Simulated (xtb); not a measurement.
**AlSiH3F2 (SMILES [F][Al]([F])[SiH3]) at 3 levels**

We compute a comparison of 3 runs (GFN2-xTB, GFN0-xTB, GFN1-xTB) of AlSiH3F2. 

The results are computed with xtb 6.7.1.

14 further runs of the same task are left out: 14 set aside as unsound or not needed.

**1. The molecule**

AlSiH3F2: 7 atoms, total charge 0, spin state singlet. As SMILES, `[F][Al]([F])[SiH3]`. The Si4–H7 distance was set to 1.711 Å, away from the relaxed value.

Bond lengths: F1–Al2 1.643 Å, Al2–F3 1.644 Å, Al2–Si4 2.431 Å, Si4–H5 1.488 Å, Si4–H6 1.486 Å. Angles: F1–Al2–F3 117.0°, F1–Al2–Si4 122.2°, F3–Al2–Si4 120.8°, Al2–Si4–H5 109.6°, Al2–Si4–H6 111.0°, H5–Si4–H6 109.1°. A long bond or contact: Si4–H7 1.711 Å.

**2. Energy and forces at GFN2-xTB (run 1)**

Input file in.coord:

```
$coord angs
     1.3331780    -0.5602180     2.3603930  F
     0.8384780    -0.8671180     0.8236930  Al
     1.1353780    -2.3710180     0.2308930  F
    -0.2826220     0.8065820    -0.5366070  Si
     0.5140780     1.0674820    -1.7656070  H
    -0.4480220     2.0785820     0.2132930  H
    -1.8235000     0.2294000    -1.0050000  H
$end
```

On the command line:

```sh
$ xtb in.coord --grad --json --gfn 2 > in.out 2> xtb.err
```

Output:

```text
* xtb version 6.7.1
[...]
          :  # basis functions                  31          :
[...]
          :  # electrons                        24          :
[...]
          :  Hamiltonian                  GFN2-xTB          :
[...]
          :  net charge                          0          :
          :  unpaired electrons                  0          :
[...]
   *** convergence criteria satisfied after 12 iterations ***
[...]
         ::                     SUMMARY                     ::
         :::::::::::::::::::::::::::::::::::::::::::::::::::::
         :: total energy             -13.956080209659 Eh    ::
         :: gradient norm              0.051233086712 Eh/a0 ::
         :: HOMO-LUMO gap              3.875072063758 eV    ::
         ::.................................................::
         :: SCC energy               -14.007002496000 Eh    ::
         :: -> isotropic ES            0.056707486061 Eh    ::
         :: -> anisotropic ES          0.001796827758 Eh    ::
         :: -> anisotropic XC          0.000794632919 Eh    ::
         :: -> dispersion             -0.003292177733 Eh    ::
         :: repulsion energy           0.050922286341 Eh    ::
         :: add. restraining           0.000000000000 Eh    ::
         :: total charge               0.000000000000 e     ::
         :::::::::::::::::::::::::::::::::::::::::::::::::::::
[...]
        12        2.0000           -0.3912926             -10.6476 (HOMO)
        13                         -0.2488863              -6.7725 (LUMO)
[...]
     #   Z          covCN         q      C6AA      α(0)
     1   9 F        0.672    -0.263    11.924     4.076
     2  13 Al       2.241     0.395   119.447    24.153
     3   9 F        0.672    -0.266    11.956     4.082
     4  14 Si       3.399     0.427   108.923    20.552
     5   1 H        0.911    -0.084     5.028     3.508
     6   1 H        0.911    -0.082     4.980     3.491
     7   1 H        0.680    -0.127     7.175     4.274
[...]
     #   Z sym  total        # sym  WBO       # sym  WBO       # sym  WBO
 ---------------------------------------------------------------------------
     1   9 F    1.303 --     2 Al   1.239
     2  13 Al   3.624 --     1 F    1.239     3 F    1.237     4 Si   0.914
     3   9 F    1.298 --     2 Al   1.237
     4  14 Si   3.511 --     2 Al   0.914     5 H    0.851     6 H    0.846
                             7 H    0.828
     5   1 H    0.993 --     4 Si   0.851
     6   1 H    0.993 --     4 Si   0.846
     7   1 H    0.984 --     4 Si   0.828
 ---------------------------------------------------------------------------
[...]
molecular dipole:
                 x           y           z       tot (Debye)
 q only:       -0.409       0.926      -0.620
   full:       -0.342       0.913      -0.575       2.877
molecular quadrupole (traceless):
[...]
          | TOTAL ENERGY              -13.956080209659 Eh   |
          | GRADIENT NORM               0.051233086712 Eh/α |
          | HOMO-LUMO GAP               3.875072063758 eV   |
           -------------------------------------------------
[...]
```

Standard error:

```text
normal termination of xtb
```

Run time: 0.025 s. Hardware: 1 thread of Intel Xeon 6975P-C (Granite Rapids), shared host.

**3. Energy and forces at GFN0-xTB (run 2)**

Input file geom.xyz:

```xyz
7

F      1.33318    -0.56022     2.36039
Al     0.83848    -0.86712     0.82369
F      1.13538    -2.37102     0.23089
Si    -0.28262     0.80658    -0.53661
H      0.51408     1.06748    -1.76561
H     -0.44802     2.07858     0.21329
H     -1.82350     0.22940    -1.00500
```

On the command line:

```sh
$ xtb --gfn0 --grad -- geom.xyz > xtb.out 2> xtb.err
```

Output, shortened:

```text
* xtb version 6.7.1
[...]
          :  # basis functions                  34          :
[...]
          :  # electrons                        24          :
[...]
 Zeroth order Hamiltonian       ...        0 min,  0.000 sec ( 10.288%)
[...]
         ::                     SUMMARY                     ::
         :::::::::::::::::::::::::::::::::::::::::::::::::::::
         :: total energy             -12.620129641818 Eh    ::
         :: gradient norm              0.063376084946 Eh/a0 ::
         :: HOMO-LUMO gap              2.801561770013 eV    ::
         ::.................................................::
         :: H0 energy                -12.564614043342 Eh    ::
         :: repulsion energy           0.061928706144 Eh    ::
         :: electrostat energy        -0.116186498871 Eh    ::
         :: -> Gsolv                   0.000000000000 Eh    ::
         ::    -> Gsasa                0.000000000000 Eh    ::
         ::    -> Gshift               0.000000000000 Eh    ::
         :: dispersion energy         -0.001257805749 Eh    ::
         :: short-range corr.          0.000000000000 Eh    ::
         :: add. restraining           0.000000000000 Eh    ::
         :: total charge               0.000000000000 e     ::
         :::::::::::::::::::::::::::::::::::::::::::::::::::::
[...]
        12        2.0000           -0.3775787             -10.2744 (HOMO)
        13                         -0.2746232              -7.4729 (LUMO)
[...]
     #   Z sym  total        # sym  WBO       # sym  WBO       # sym  WBO
 ---------------------------------------------------------------------------
     1   9 F    0.947 --     2 Al   0.907
     2  13 Al   2.977 --     4 Si   0.994     1 F    0.907     3 F    0.905
     3   9 F    0.945 --     2 Al   0.905
     4  14 Si   3.496 --     2 Al   0.994     6 H    0.843     5 H    0.842
                             7 H    0.769
     5   1 H    0.913 --     4 Si   0.842
     6   1 H    0.913 --     4 Si   0.843
     7   1 H    0.854 --     4 Si   0.769
 ---------------------------------------------------------------------------
[...]
          | TOTAL ENERGY              -12.620129641818 Eh   |
          | GRADIENT NORM               0.063376084946 Eh/α |
          | HOMO-LUMO GAP               2.801561770013 eV   |
           -------------------------------------------------
[...]
```

Standard error:

```text
normal termination of xtb
```

It took 0.025 s on 1 thread of Intel Xeon 6975P-C (Granite Rapids), shared host.

**4. Energy and forces at GFN1-xTB (run 3)**

Input file coord:

```
$coord
      2.519341295376     -1.058658590086      4.460496316484  f
      1.584493781524     -1.638615537733      1.556554180771  al
      2.145553467925     -4.480574656558      0.436324534093  f
     -0.534078176794      1.524219077053     -1.014040266557  si
      0.971466626695      2.017248622968     -3.336513673722  h
     -0.846638877807      3.927950707577      0.403065354300  h
     -3.445915588255      0.433503172989     -1.899174755249  h
$end
```

On the command line:

```sh
$ xtb coord --grad --uhf 0 --gfn 1 > run.log
```

Output:

```text
* xtb version 6.7.1
[...]
          :  # basis functions                  34          :
[...]
          :  # electrons                        24          :
[...]
          :  Hamiltonian                  GFN1-xTB          :
[...]
          :  net charge                          0          :
          :  unpaired electrons                  0          :
[...]
   *** convergence criteria satisfied after 10 iterations ***
[...]
         ::                     SUMMARY                     ::
         :::::::::::::::::::::::::::::::::::::::::::::::::::::
         :: total energy             -15.171684657261 Eh    ::
         :: gradient norm              0.065133637156 Eh/a0 ::
         :: HOMO-LUMO gap              4.575017407657 eV    ::
         ::.................................................::
         :: SCC energy               -15.208961875267 Eh    ::
         :: -> electrostatic           0.062241873978 Eh    ::
         :: repulsion energy           0.038938652630 Eh    ::
         :: dispersion energy         -0.001661434625 Eh    ::
         :: halogen bond corr.         0.000000000000 Eh    ::
         :: add. restraining           0.000000000000 Eh    ::
         :: total charge              -0.000000000000 e     ::
         :::::::::::::::::::::::::::::::::::::::::::::::::::::
[...]
        12        2.0000           -0.4366826             -11.8827 (HOMO)
        13                         -0.2685539              -7.3077 (LUMO)
[...]
     #   Z sym  total        # sym  WBO       # sym  WBO       # sym  WBO
 ---------------------------------------------------------------------------
     1   9 f    1.134 --     2 al   1.035
     2  13 al   3.222 --     3 f    1.036     1 f    1.035     4 si   0.930
     3   9 f    1.135 --     2 al   1.036
     4  14 si   3.616 --     2 al   0.930     6 h    0.867     5 h    0.867
                             7 h    0.842
     5   1 h    0.992 --     4 si   0.867
     6   1 h    0.992 --     4 si   0.867
     7   1 h    0.988 --     4 si   0.842
 ---------------------------------------------------------------------------
[...]
          | TOTAL ENERGY              -15.171684657261 Eh   |
          | GRADIENT NORM               0.065133637156 Eh/α |
          | HOMO-LUMO GAP               4.575017407657 eV   |
           -------------------------------------------------
[...]
```

Standard error:

```text
normal termination of xtb
```

It took 0.025 s on 1 thread of Intel Xeon 6975P-C (Granite Rapids), shared host.

**5. All runs side by side**

```csv
run,level,energy (Eh),dipole moment (D),HOMO energy (eV),LUMO energy (eV),wall time
1,GFN2-xTB,-13.956080,2.88,-10.65,-6.77,0.025 s
2,GFN0-xTB,-12.620130,1.59,-10.27,-7.47,0.025 s
3,GFN1-xTB,-15.171685,4.08,-11.88,-7.31,0.025 s
```

**6. Summary of results**

| quantity | value |
| --- | --- |
| run 3: total energy | -15.17168 Eh |
| run 3: dipole moment | 4.08 D |
| run 3: HOMO energy | -11.88 eV |
| run 3: LUMO energy | -7.31 eV |
| run 3: HOMO–LUMO gap | 4.58 eV |
| run 3: dispersion energy | -4.36 kJ/mol |
| run 3: largest force on an atom | 2.282 eV/Å |

What this shows: The dipole moment (its size) runs from 1.59 D (GFN0-xTB) to 4.08 D (GFN1-xTB). The HOMO–LUMO gap runs from 2.80 eV (GFN0-xTB) to 4.58 eV (GFN1-xTB). Force-field and semi-empirical energies have zeros of their own, so their totals don't compare. All runs together took 0.075 s, the longest 0.025 s.
